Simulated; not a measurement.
# Be2TeO (ordered alloy on zincblende lattice): maximally localised Wannier functions, part 2 of 4

Where do the localised orbitals of Be2TeO (ordered alloy on zincblende lattice) sit, how far are they spread, and how do the settings change that? The runs, in order: PBE, anion s p, 6×6×6; PBE, anion s p, 4×4×4; PBE, anion s p, 8×8×8; PBE, anion p, 6×6×6; PBE, cation s and anion p, disentangled, 6×6×6; r2SCAN, anion s p, 6×6×6; r2SCAN, anion p, 6×6×6; r2SCAN, cation s and anion p, disentangled, 6×6×6 (level, trial orbitals, Wannier mesh).

Plane waves, PAW; no spin-orbit coupling unless a run is so named. Earlier steps stand in the parts before.

**5. PBE, anion p, 6×6×6**

input.yaml reads:

```yaml
crystal:
  lattice:
    - [1.7423107736, 1.0059235942, 5.5594091154]
    - [-1.7423107736, 1.0059235942, 5.5594091154]
    - [0.0, -2.0118471883, 5.5594091154]
  atoms:
    - { symbol: O, position: [0.0041524289, 0.0041524289, 0.0041524289] }
    - { symbol: Te, position: [0.5013081367, 0.5013081367, 0.5013081367] }
    - { symbol: Be, position: [0.6457951612, 0.6457951612, 0.6457951612] }
    - { symbol: Be, position: [0.0987442733, 0.0987442733, 0.0987442733] }
kpoints:
  mp_grid: { grid: [6, 6, 6] }
  band_path:
    path:
      - [[0.0, 0.0, 0.0], [-0.5, -0.5, -0.5], [-0.5, -0.1884930340373, -0.8115069659627]]
      - [[-0.1884930340373, 0.1884930340373, -0.5], [2.473685193233e-16, 7.067103701977e-17, -0.5], [0.0, 0.0, 0.0], [3.226439458322e-16, 0.3442465170187, -0.3442465170187]]
      - [[-0.3442465170187, 3.243865817082e-17, -0.6557534829813], [-0.5, -7.923250632944e-17, -0.5], [0.0, 0.0, 0.0]]
    npoints: 10
hamiltonian:
  xc: pbe
scf:
  occupations: { method: fermi_dirac, width: 0.02 }
  n_extra_bands: 6
output:
  forces: false
  stress: false
  eigenvalues: true
  wannier:
    kmesh: [6, 6, 6]
    projections: [{ species: O, l: p, shell: 2 }, { species: Te, l: p, shell: 5 }]
    minimise: true
    write_hr: true
    conv_tol: 1.0e-08
    max_iter: 3000
```

Run with:

```
> dft run input.yaml --threads 4 --pin off --max-ram 3686MiB --backend cpu --events-out ev --progress --plain --runs-dir out
```

Log:

```text
Warning: RAYON_NUM_THREADS=4 ignored (pool sized by the plan → 4); use --threads N
basis.fft_grid_basis auto: the FFT boxes are laid along the combinations [[1, 0, -1], [0, 1, -1], [0, 0, 1]] of the cell's own vectors, 3.485, 3.485 and 5.912 Å long. The dense box has 24×24×40 points. Along the cell's own vectors, as sized, it would have 40×40×40, 2.78 times as many. Of the 6 symmetry operations that the crystal satisfies within crystal.symmetry.tolerance (time reversal apart; of a slab, those that keep its plane) the dense box along the cell's own vectors carries 6, and the one as laid loses 4 of those. basis.fft_grid_basis: typed keeps the cell's own vectors: state it where this run's energies or levels are differenced outside the engine with another run's, or held beside a run that keeps those vectors.
scf.n_extra_bands = 6 over 13 filled bands (N_el = 26.0): the run solves 19 bands
Engine: dft, aarch64-unknown-linux-gnu
Pseudopotentials: kind: paw
Pseudopotential: O, paw, valence charge 6, recommended cutoff 420 eV (normal), O.paw
Pseudopotential: Te, paw, valence charge 16, recommended cutoff 420 eV (normal), Te.paw
Pseudopotential: Be, paw, valence charge 2, recommended cutoff 420 eV (normal), Be.paw
Functional definition: PBE
  parameter kappa = 0.804
  parameter beta = 0.06672455060314922
  exchange = pbe_x(kappa = kappa, mu = beta*pi^2/3)
  correlation = pbe_c(beta = beta)
Crystal: 4 atoms, lattice volume = 58.462 Å³
Basis set: ecut = 420 eV, 1129 PW (Γ), FFT grids on a1−a3, a2−a3, a3
Bands: 19, of which v1, the nominal top of the filled ones, is band 13 counted from 1 (12 counted from 0)
Symmetry: 6 space group operations
Space group: R3m (ITA 160), of the structure as read, at distance tolerance 3.9e-5 Å
k-points: 32 of 216 (time reversal used)
Non-local potential: O, projectors of the file, l = 0: 2, l = 1: 2, l = 2: 1
Non-local potential: Te, projectors of the file, l = 0: 2, l = 1: 2, l = 2: 2, l = 3: 2
Non-local potential: Be, projectors of the file, l = 0: 2, l = 1: 2, l = 2: 1
PAW form: soft (Blöchl's): semilocal exchange-correlation on the pseudo side does not see the compensation charge
PAW one-centre angular grid: O, 110 points (default); XC on 64 Gauss nodes
PAW one-centre angular grid: Te, 590 points (default); XC on 64 Gauss nodes
PAW one-centre angular grid: Be, 110 points (default); XC on 64 Gauss nodes
Initial density: superposition of atomic densities (neutral atoms: chi_scale 0, normalization atom), corrected by the library's trained network
Initial wavefunctions: pseudopotential atomic-orbital guess
Functional: x = pbe(κ = 0.804, μ = 0.2195149727645171), c = pbe(β = 0.06672455060314922)
SCF iter   1: F=—  HF=-7733.534552 eV  |F-HF|=—  |Δ(HF+E_count)|=         —  Δρ=2.53e-3  dr2=6.19e-3  ethr=1.77e-3  ⟨swp⟩=6.2  Hψ=3510  notcnv=0
preconditioner: auto → Kerker (q_TF=auto, 2.384 Å⁻¹)  [metal: Δε(μ)=0.026 eV  Ē_g=10.332 eV  σ=0.020 eV  W_gap=0.31  n_scr=16 (ndim 8)  ℏωp=18.2 eV  f_vac=0.000  D(μ)=1.03/eV (n_scr^D=2)]
SCF iter   2: F=—  HF=-7733.534056 eV  |F-HF|=—  |Δ(HF+E_count)|=   4.96e-4  Δρ=1.37e-3  dr2=2.19e-3  ethr=2.38e-5  ⟨swp⟩=3.0  Hψ=1431  notcnv=0  defer=38
preconditioner: auto → none  [insulator: Δε(μ)=0.074 eV  Ē_g=10.325 eV  σ=0.020 eV  W_gap=0.50  n_scr=16 (ndim 8)  ℏωp=18.2 eV  f_vac=0.000  D(μ)=1.03/eV (n_scr^D=2)  ε∞_Penn≈4.1]
SCF iter   3: F=—  HF=-7733.534439 eV  |F-HF|=—  |Δ(HF+E_count)|=   3.83e-4  Δρ=1.68e-3  dr2=2.08e-3  ethr=8.41e-6  ⟨swp⟩=3.0  Hψ=1133  notcnv=0  defer=38
SCF iter   4: F=—  HF=-7733.534015 eV  |F-HF|=—  |Δ(HF+E_count)|=   4.24e-4  Δρ=3.61e-4  dr2=8.31e-5  ethr=8.02e-6  ⟨swp⟩=2.0  Hψ=873  notcnv=0  defer=38
SCF iter   5: F=—  HF=-7733.534042 eV  |F-HF|=—  |Δ(HF+E_count)|=   2.72e-5  Δρ=8.65e-5  dr2=3.83e-6  ethr=3.20e-7  ⟨swp⟩=2.0  Hψ=790  notcnv=0  defer=38
SCF iter   6: F=—  HF=-7733.534045 eV  |F-HF|=—  |Δ(HF+E_count)|=   2.12e-6  Δρ=2.21e-5  dr2=6.13e-7  ethr=1.47e-8  ⟨swp⟩=2.0  Hψ=984  notcnv=0  defer=38
SCF iter   7: F=-7733.534045 eV  HF=-7733.534045 eV  |F-HF|=3.22e-8  |Δ(HF+E_count)|=   3.32e-8  Δρ=6.81e-6  dr2=5.36e-8  ethr=3.85e-10  ⟨swp⟩=7.0  Hψ=2190  notcnv=0
SCF 1 converged in 7 iterations: F = -7733.534045 eV  dr2 = 5.36e-8
NSCF: frozen V_eff on 73 k-points
NSCF: frozen V_eff on 34 k-points
the Wannier pass solved 34 of the 216 points of its mesh, and has the states at the others by symmetry: states obtained by the crystal's operations at points that were solved too leave a residual of 2.58e-13 eV (read by the count's bands and the next), within 5.56e-6 eV
NSCF: frozen V_eff on 34 k-points
the Wannier pass solved 34 of the 216 points of its mesh, and has the states at the others by symmetry: states obtained by the crystal's operations at points that were solved too leave a residual of 3.02e-13 eV (read by the count's bands and the next), within 5.56e-6 eV
SCF converged after 7 iterations
Free energy (F): -7733.534045 eV
Harris-Foulkes:  -7733.534045 eV  (|F-HF|=3.22e-8)
Internal energy: -7733.532846 eV  (E = F + TS)
E sigma→0 (E₀):  -7733.533445 eV
Entropy (-TS):   -0.001198 eV (-0.300 meV/atom)
Fermi energy:    9.238402 eV
--- Per-component energies (eV) ---
  E_band       = -258.424871
  E_kinetic    = 393.944955
  E_local      = -1741.689004  (includes V_loc(G=0)·N_el)
  E_nonlocal   = -252.957848
  E_hartree    = 1000.106312
  E_xc         = -236.851738
  E_vxc        = -239.021680  (∫ρ·V_xc dr)
  E_paw        = -4939.578567  (= ΣΔE_a)
  E_vpaw       = -418.920990  (= ΣTr[D̂ρ^β])
  E_aug_tail   = 0.002243  (compensation charges beyond the density's cutoff)
  E_ewald      = -1956.509198
  E_smearing   = -0.001198  (= −TS)
  E_closure    = 0.000000  (closes the sum)
  Σ components = -7733.534045   (vs F -7733.534045, Δ=0.00e0)
--- Band table (eV; the first three rows and the last of 32) ---
  k-point 0: bands = ["-28.0760", "-28.0574", "-28.0574", "-28.0289", "-28.0289", "-10.9900", "-4.6474", "1.3492", "4.0925", "4.0925", "5.6783", "8.2758", "9.4722", "9.4722", "13.6910", "13.6910", "14.0948", "14.3189", "14.3189"]
  k-point 1: bands = ["-28.0729", "-28.0593", "-28.0572", "-28.0291", "-28.0235", "-10.9278", "-4.3086", "1.6585", "3.4470", "3.9343", "5.5088", "7.1026", "8.6087", "9.1607", "13.0940", "13.2835", "14.2295", "15.1697", "15.3786"]
  k-point 2: bands = ["-28.0688", "-28.0623", "-28.0574", "-28.0284", "-28.0119", "-10.7997", "-3.4133", "2.2750", "2.6737", "3.6457", "3.9159", "5.1418", "7.4931", "10.4732", "12.1282", "12.6150", "14.5940", "14.7539", "16.3288"]
  k-point 31: bands = ["-28.0760", "-28.0574", "-28.0574", "-28.0289", "-28.0289", "-10.9787", "-4.7871", "2.8654", "3.3504", "4.1084", "4.1084", "9.2536", "9.2536", "10.2963", "12.5643", "13.8836", "13.8836", "14.7382", "15.1135"]
Wannier search: line search 1 of at most 3000: gauge-dependent spread (as the search counts it) 0.3407046 Å², largest recent change 8.9e-2 Å² and fall left 9.0e-5 Å² against conv_tol 1.0e-8 Å², 0 stops escaped
```

Run time: 3.7 s. Hardware: 4 threads of Arm Neoverse V1, shared host; peak memory 0.4 GiB.

wannier.win names the bands that the functions span: combinations of 8-14 (counted from 1; 13 are filled by count, though the bands overlap). Combinations are drawn from entangled bands, so such a model needn't follow any one band.

The head of wannier.spreads.toml:

```toml
omega_i_ang2 = 11.117829749856554
omega_d_ang2 = 0.006259841539992746
omega_od_ang2 = 0.3276459247618644
omega_total_ang2 = 11.451735516158411
least_projectability = 0.6753726304908559
b_vectors_match_mmn = true
n_iter = 47
converged = true
rejected_fitted_steps = 1
```

The functions (centres in Å, on-site energies from the highest level of the last filled band):

```
n       x       y      z  spread (Å²)  on-site (eV)  nearest atoms  distance (Å)
1  -0.072   0.042  0.092        1.114        -6.241             O1          0.09
2   0.072   0.042  0.092        1.114        -6.242             O1          0.09
3   0.000  -0.084  0.092        1.114        -6.242             O1          0.09
4  -0.015   0.009  8.599        2.650        -4.988            Te2          0.24
5   0.090   0.134  8.154        2.730        -3.988            Te2          0.26
6  -0.070  -0.145  8.154        2.730        -3.988            Te2          0.26
```

The largest hoppings ⟨m, 0|H|n, R⟩, one of each Hermitian pair (signs follow the phases of the functions):

```
m  n       R  distance (Å)  t (eV)
5  5  1 -1 0          3.48   1.056
6  6  0 1 -1          3.48   1.055
5  6  1 0 -1          3.16   0.605
6  6  1 0 -1          3.48   0.584
5  5  1 0 -1          3.48   0.583
4  1   0 1 0          3.61   0.580
4  1   1 0 1          3.26   0.579
4  2   0 1 1          3.24  -0.554
```

Interpolated bands at the corners of the path, eV from the highest level of the last filled band:

```
point     e1     e2     e3     e4     e5     e6
    Γ  -8.12  -5.38  -5.38  -3.79   0.00   0.00
    T  -6.61  -6.12  -5.36  -5.36  -0.22  -0.22
  H_2  -7.56  -7.17  -6.49  -5.72  -5.07  -3.70
  H_0  -7.56  -7.17  -6.49  -5.72  -5.07  -3.70
    L  -7.51  -6.99  -6.26  -5.96  -4.80  -2.40
    Γ  -8.12  -5.38  -5.38  -3.79   0.00   0.00
  S_0  -7.54  -6.99  -6.72  -5.72  -5.10  -3.76
  S_2  -7.54  -6.99  -6.71  -5.72  -5.11  -3.76
    F  -8.20  -7.38  -6.05  -5.72  -3.35  -2.08
    Γ  -8.12  -5.38  -5.38  -3.79   0.00   0.00
```

Along the path each interpolated band stays within 0.02, 0.02, 0.01, 0.03, 0.10, 0.06 eV of the nearest computed level, from the lowest band up.

[end of part 2 of 4]
